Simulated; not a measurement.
# Tl2Cl: one candidate structure

Aim: relax Tl2Cl from this start, anti-quartz type (P3_121, No. 152), and see where it ends.

Computed with an electronic-structure code (DFT PBE, scalar-relativistic, plane waves, PAW, unless a step's input says otherwise).

### Step 1. The system as given

It takes space group P3_121 (No. 152, trigonal). The conventional cell has a = 6.910 Å, b = 6.910 Å, c = 7.602 Å, α = 90.00°, β = 90.00°, γ = 120.00°. Tl (site symmetry 1) has 2 Cl at 2.26 to 2.27 Å as nearest neighbours. Cl (site symmetry 2) has 4 Tl at 2.26 to 2.27 Å as nearest neighbours.

Structure file:

```xyz
9
Lattice="6.9104 0.0000 0.0000 -3.4552 5.9846 0.0000 0.0000 0.0000 7.6025" Properties=species:S:1:pos:R:3 pbc="T T T"
Tl    1.9280    1.6278    1.6193
Tl    4.5367    0.8558    4.1535
Tl    3.9009    3.5010    6.6876
Tl    0.4457    2.4836    5.9831
Tl   -1.5272    4.3568    3.4490
Tl    1.0815    5.1288    0.9148
Cl    3.2134    0.0000    2.5342
Cl   -1.6067    2.7828    5.0683
Cl    1.8485    3.2018    0.0000
```

### Step 2. A first look at the start

input.yaml reads:

```yaml
crystal:
  lattice:
    - [6.9104320307, 0.0, 0.0]
    - [-3.4552160154, 5.9846096897, 0.0]
    - [0.0, 0.0, 7.6024617082]
  atoms:
    - { symbol: Tl, position: [0.415, 0.272, 0.213] }
    - { symbol: Tl, position: [0.728, 0.143, 0.5463333333] }
    - { symbol: Tl, position: [0.857, 0.585, 0.8796666667] }
    - { symbol: Tl, position: [0.272, 0.415, 0.787] }
    - { symbol: Tl, position: [0.143, 0.728, 0.4536666667] }
    - { symbol: Tl, position: [0.585, 0.857, 0.1203333333] }
    - { symbol: Cl, position: [0.465, 0.0, 0.3333333333] }
    - { symbol: Cl, position: [0.0, 0.465, 0.6666666667] }
    - { symbol: Cl, position: [0.535, 0.535, 0.0] }
basis:
  ecutwfc: 420
kpoints:
  mp_grid: { grid: [3, 3, 4] }
hamiltonian:
  xc: pbe
scf:
  occupations: { method: gaussian, width: 0.1 }
  lower_state_search: "off"
output:
  forces: true
  stress: true
  eigenvalues: true
```

The run is started by

```
> dft run input.yaml --threads 1 --pin off --max-ram 2560MiB --backend cpu --events-out ev --progress --plain --runs-dir out
```

What it wrote:

```text
[... 34 lines left out ...]
SCF 1 converged in 9 iterations: F = -71884.948685 eV  dr2 = 2.97e-8
SCF converged after 9 iterations
Free energy (F): -71884.948685 eV
Harris-Foulkes:  -71884.948685 eV  (|F-HF|=5.85e-9)
Internal energy: -71884.904273 eV  (E = F + TS)
E sigma→0 (E₀):  -71884.926479 eV
Entropy (-TS):   -0.044412 eV (-4.935 meV/atom)
Fermi energy:    6.659579 eV
--- Per-component energies (eV) ---
  E_band       = -394.987487
  E_kinetic    = 2544.676808
  E_local      = -9424.717573  (includes V_loc(G=0)·N_el)
  E_nonlocal   = 1999.285038
  E_hartree    = 3675.116922
  E_xc         = -1727.538496
  E_vxc        = -1246.567941  (∫ρ·V_xc dr)
  E_paw        = -62958.049187  (= ΣΔE_a)
  E_vpaw       = -1617.904691  (= ΣTr[D̂ρ^β])
  E_aug_tail   = 0.000469  (compensation charges beyond the density's cutoff)
  E_ewald      = -5993.678253
  E_smearing   = -0.044412  (= −TS)
  E_closure    = -0.000000  (closes the sum)
  Σ components = -71884.948685   (vs F -71884.948685, Δ=0.00e0)
--- Forces (eV/Å), atoms counted from 1 ---
  atom   1  Tl    -4.26097847     0.10509192     2.78958246
  atom   2  Tl     2.03947696    -3.74266156     2.78958246
  atom   3  Tl     2.22150151     3.63756964     2.78958246
  atom   4  Tl     2.22150151    -3.63756964    -2.78958246
  atom   5  Tl    -4.26097847    -0.10509192    -2.78958246
  atom   6  Tl     2.03947696     3.74266156    -2.78958246
  atom   7  Cl    -0.03649248    -0.00000000     0.00000000
  atom   8  Cl     0.01824624    -0.03160341    -0.00000000
  atom   9  Cl     0.01824624     0.03160341    -0.00000000
  max |Σ_I F_I| component: 1.32e-15 eV/Å
--- Stress (GPa, compression-positive) ---
       30.032444       0.000000       0.000000
        0.000000      30.032444       0.000000
        0.000000       0.000000      30.749598
  P = ⅓ Tr σ = 30.2715 GPa (302.715 kbar)
--- Band table (eV; the first three rows and the last of 10) ---
  k-point 0: bands = ["-14.0600", "-13.4848", "-13.4848", "-7.2848", "-7.2848", "-6.9244", "-6.9198", "-6.9198", "-6.3003", "-6.3003", "-6.2133", "-6.1111", "-5.9077", "-5.9077", "-5.8499", "-5.7449", "-5.7449", "-5.7412", "-5.5858", "-5.5858", "-5.5447", "-5.5447", "-5.5155", "-5.5155", "-5.5107", "-5.4924", "-5.4893", "-5.4747", "-5.4747", "-5.4486", "-5.1835", "-5.1835", "-4.9464", "-2.7364", "-2.3025", "-2.3025", "-1.7062", "-1.7062", "-1.2263", "-0.8079", "-0.6590", "-0.6590", "1.3783", "4.3415", "4.3415", "4.6483", "4.9756", "4.9756", "6.0109", "6.7662", "6.7662", "8.0527", "8.0527", "8.4264", "8.5912", "8.9277", "8.9277", "9.0237", "9.0237", "9.7806"]
  k-point 1: bands = ["-14.0134", "-13.6911", "-13.3217", "-7.2881", "-7.2312", "-7.1348", "-6.9918", "-6.6506", "-6.4163", "-6.2420", "-6.1822", "-6.1085", "-5.9071", "-5.8987", "-5.8706", "-5.8198", "-5.7160", "-5.6800", "-5.5836", "-5.5728", "-5.5512", "-5.5494", "-5.5309", "-5.5290", "-5.5112", "-5.4979", "-5.4892", "-5.4772", "-5.4598", "-5.4529", "-5.2626", "-5.0855", "-4.9624", "-2.6282", "-2.3031", "-2.2141", "-1.7909", "-1.7318", "-1.3682", "-0.9822", "-0.9465", "-0.2821", "1.7910", "3.6312", "4.6979", "4.7182", "4.8810", "5.1583", "6.2291", "6.6108", "7.0052", "7.6786", "7.7278", "8.1853", "8.4128", "8.4692", "8.5806", "9.5177", "9.8149", "10.3721"]
  k-point 2: bands = ["-13.8819", "-13.8819", "-13.2590", "-7.2683", "-7.2301", "-7.1228", "-7.1228", "-6.4670", "-6.4015", "-6.4015", "-6.1098", "-6.1098", "-5.8908", "-5.8908", "-5.8896", "-5.8682", "-5.6736", "-5.6736", "-5.5574", "-5.5574", "-5.5574", "-5.5562", "-5.5447", "-5.5431", "-5.5431", "-5.4950", "-5.4842", "-5.4842", "-5.4528", "-5.4528", "-5.2912", "-5.0086", "-5.0086", "-2.3903", "-2.3903", "-2.1321", "-1.8719", "-1.6760", "-1.6760", "-1.0531", "-1.0531", "-0.1181", "2.6719", "2.6719", "4.8528", "4.8528", "4.8897", "5.1427", "6.7592", "6.7592", "6.9806", "6.9806", "7.0987", "8.2468", "8.2468", "8.4442", "8.6741", "9.6344", "10.5330", "10.7042"]
  k-point 9: bands = ["-13.8835", "-13.5900", "-13.5900", "-7.2290", "-7.2290", "-6.8972", "-6.7368", "-6.7368", "-6.4394", "-6.3561", "-6.3561", "-6.2716", "-5.8715", "-5.8360", "-5.8360", "-5.7444", "-5.7444", "-5.6505", "-5.6116", "-5.5687", "-5.5687", "-5.5437", "-5.5437", "-5.5235", "-5.5076", "-5.5076", "-5.4720", "-5.4634", "-5.4608", "-5.4608", "-5.2243", "-5.2243", "-5.1246", "-2.7098", "-2.2190", "-2.2190", "-1.8101", "-1.8101", "-1.5448", "-0.6969", "-0.6969", "-0.5313", "3.0658", "3.6865", "3.6865", "4.3031", "5.1354", "5.1354", "6.4102", "6.4102", "6.9542", "7.1060", "7.5447", "7.5447", "8.8184", "9.2697", "9.2697", "9.6395", "9.8290", "9.8290"]
```

It took 12 s on 1 thread of Intel Xeon 6975P-C (Granite Rapids), shared host; peak memory 0.53 GiB.

The probe gives pressure 30.3 GPa, largest force 5.09 eV/Å, gap on this mesh none (metal). With stress or forces this large, a rough relaxation on a coarse mesh goes ahead of the careful one.

[end of part 1 of 4]
